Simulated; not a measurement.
A first try at a polarisability from point charges of CH2GeO2, SMILES O=[C]1[O][GeH2]1, using the DFT code, driven from Python.

`ch2geo2_field.py`
```python
# -*- coding: utf-8 -*-
'''Dipole of CH2GeO2 in the field of point charges.'''

import dft as az
import numpy as np

geometry_ang = [
    ('O', (1.557, -1.1786, 1.0127)),
    ('C', (0.4862, -0.7748, 0.3568)),
    ('O', (-0.813, -1.1574, -0.3915)),
    ('Ge', (-0.3813, 0.5664, -0.3219)),
    ('H', (0.3148, 1.134, -1.5483)),
    ('H', (-1.1217, 1.3463, 0.846)),
]
ch2geo2 = az.Crystal.molecule()
for symbol, xyz in geometry_ang:
    ch2geo2 = ch2geo2.atom(symbol, xyz)

setup = (
    ch2geo2.calculation()
    .basis(gaussian='def2-SVPD')
    .functional('cam_b3lyp')
    .forces()
)
# charges +q and -q at -R and +R make a nearly even field 2 k q / R^2 at the centre
centre = np.mean([site.position_ang for site in ch2geo2.cartesian_sites], axis=0)
field = 2 * 14.399645 * 4.0 / 25.0 ** 2


def dipole(axis, sign):
    arm = 25.0 * np.eye(3)[axis]
    pair = [{'charge': sign * 4.0, 'position_ang': (centre - arm).tolist()}, {'charge': -sign * 4.0, 'position_ang': (centre + arm).tolist()}]
    deck = setup.input().set(az.key.basis.gaussian.point_charges, pair)
    return np.array(az.Session.from_dict(deck).plan().execute().report()['charge_distribution']['dipole_moment_e_ang'])


print(f'field {field:.4f} V/A')
alpha = np.array([(dipole(axis, 1) - dipole(axis, -1)) / (2 * field) * 14.399645 for axis in range(3)])
print('polarisability tensor (A^3)')
print(np.array2string(alpha, precision=3, suppress_small=True))
print(f'mean {np.trace(alpha) / 3:.3f} A^3 = {np.trace(alpha) / 3 / 0.14818471:.2f} bohr^3')
```

```console
$ python ch2geo2_field.py
field 0.1843 V/A
Traceback (most recent call last):
  File "ch2geo2_field.py", line 38, in <module>
    alpha = np.array([(dipole(axis, 1) - dipole(axis, -1)) / (2 * field) * 14.399645 for axis in range(3)])
                       ~~~~~~^^^^^^^^^
  File "ch2geo2_field.py", line 34, in dipole
    return np.array(az.Session.from_dict(deck).plan().execute().report()['charge_distribution']['dipole_moment_e_ang'])
                    ~~~~~~~~~~~~~~~~~~~~~~~~~~~~~~~~~~~~~~~~~~~~~~~~~~^^
TypeError: 'dict' object is not callable
$ echo $?
1
```

Find the fault and give the corrected script.

The fault: report is a dict, not a method. Mended:

Script `ch2geo2_field.py`:
```python
# -*- coding: utf-8 -*-
'''Dipole of CH2GeO2 in the field of point charges.'''

import dft as az
import numpy as np

geometry_ang = [
    ('O', (1.557, -1.1786, 1.0127)),
    ('C', (0.4862, -0.7748, 0.3568)),
    ('O', (-0.813, -1.1574, -0.3915)),
    ('Ge', (-0.3813, 0.5664, -0.3219)),
    ('H', (0.3148, 1.134, -1.5483)),
    ('H', (-1.1217, 1.3463, 0.846)),
]
ch2geo2 = az.Crystal.molecule()
for symbol, xyz in geometry_ang:
    ch2geo2 = ch2geo2.atom(symbol, xyz)

setup = (
    ch2geo2.calculation()
    .basis(gaussian='def2-SVPD')
    .functional('cam_b3lyp')
    .forces()
)
# charges +q and -q at -R and +R make a nearly even field 2 k q / R^2 at the centre
centre = np.mean([site.position_ang for site in ch2geo2.cartesian_sites], axis=0)
field = 2 * 14.399645 * 4.0 / 25.0 ** 2


def dipole(axis, sign):
    arm = 25.0 * np.eye(3)[axis]
    pair = [{'charge': sign * 4.0, 'position_ang': (centre - arm).tolist()}, {'charge': -sign * 4.0, 'position_ang': (centre + arm).tolist()}]
    deck = setup.input().set(az.key.basis.gaussian.point_charges, pair)
    return np.array(az.Session.from_dict(deck).plan().execute().report['charge_distribution']['dipole_moment_e_ang'])


print(f'field {field:.4f} V/A')
alpha = np.array([(dipole(axis, 1) - dipole(axis, -1)) / (2 * field) * 14.399645 for axis in range(3)])
print('polarisability tensor (A^3)')
print(np.array2string(alpha, precision=3, suppress_small=True))
print(f'mean {np.trace(alpha) / 3:.3f} A^3 = {np.trace(alpha) / 3 / 0.14818471:.2f} bohr^3')
```

With that change:

Running `python ch2geo2_field.py` prints:
```text
field 0.1843 V/A
polarisability tensor (A^3)
[[ 7.24  -0.936  0.746]
 [-0.93   7.218 -0.605]
 [ 0.736 -0.611  6.59 ]]
mean 7.016 A^3 = 47.35 bohr^3
```

The geometry is a force-field or estimated start, not a minimum of this method, and the basis set is short of its limit. The field of two point charges is only nearly even. The whole script took 22 s on 1 thread of Intel(R) Xeon(R) 6975P-C (Granite Rapids), on a shared host, peak memory 0.39 GiB.

(A comment or docstring line of the script was reworded after the run, the code is as it ran; lines on the test bed's own set-up are left out of the output.)
